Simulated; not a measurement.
This script for a single point in a Gaussian basis of C2H9NSSi, SMILES CC(S)N[SiH3] with the program, Python API holds a mistake.

`energy_c2h9nssi.py`
```python
# -*- coding: utf-8 -*-
import sys

import dft as az
from ase import Atoms

BASIS = "cc-pVDZ"
FUNCTIONAL = "B3LYP"
VDW = "d4"


def main():
    atoms = Atoms(["C", "C", "S", "N", "Si", "H", "H", "H", "H", "H", "H", "H", "H", "H"], positions=[
        (-1.3635, 1.2577, 0.5312),
        (-0.0425, 0.641, 0.3674),
        (1.0986, 1.9138, -0.2178),
        (-0.0376, -0.452, -0.5809),
        (0.8822, -1.8506, -0.5798),
        (-1.379, 2.1496, 1.232),
        (-2.1176, 0.5841, 0.9062),
        (-1.7557, 1.7022, -0.4413),
        (0.2823, 0.3156, 1.402),
        (2.1727, 1.0857, -0.3461),
        (-1.0829, -0.7841, -0.6253),
        (0.5846, -2.5653, 0.7014),
        (2.2439, -1.3784, -0.5951),
        (0.5018, -2.6484, -1.725),
    ])
    system = az.Crystal.molecule_from_ase(atoms)

    setup = (
        system.calculation()
        .basis(gaussian=BASIS)
        .functional(FUNCTIONAL, dispersion=VDW)
        .spin("collinear", total=2)
    )
    try:
        report = setup.run(threads=1).report
    except az.DftError as error:
        sys.exit(f"{type(error).__name__}: {error}")

    print("reference energy %16.6f eV" % report["reference_energy_ev"])
    print("total energy     %16.6f eV" % report["free_energy_ev"])
    print("occupied orbitals outside the frozen core (up, down):", report["n_occupied"], " frozen:", report["n_frozen"], " virtual:", report["n_virtual"])


if __name__ == "__main__":
    main()
```

Running `python energy_c2h9nssi.py` prints:
```text
reference energy    -22419.179444 eV
total energy        -22419.730243 eV
occupied orbitals outside the frozen core (up, down): [30, 28]  frozen: 0  virtual: [93, 95]
```

No error stopped it. What is wrong with the input all the same?

The fault: the spin state is higher than the ground state's. Mended:

```diff
--- before
+++ after
@@ -34,3 +34,2 @@
         .functional(FUNCTIONAL, dispersion=VDW)
-        .spin("collinear", total=2)
     )
```

With that change:

Output of `python energy_c2h9nssi.py`:
```text
reference energy    -22424.360381 eV
total energy        -22424.911180 eV
occupied orbitals outside the frozen core (up, down): [29, 29]  frozen: 0  virtual: [94, 94]
```

What to keep in mind:
- Total energies depend on the basis set; only differences at equal settings carry meaning.
- The geometry is a force-field or estimated start, not a minimum of this method, and the basis set is short of its limit.
- Total less reference energy is the dispersion correction.
- b3lyp holds the VWN-RPA fit, as in Gaussian; the form of ORCA and Turbomole is b3lyp5.
- The whole script took 6.7 s on 1 thread of Arm Neoverse V1, on a shared host, peak memory 0.35 GiB.
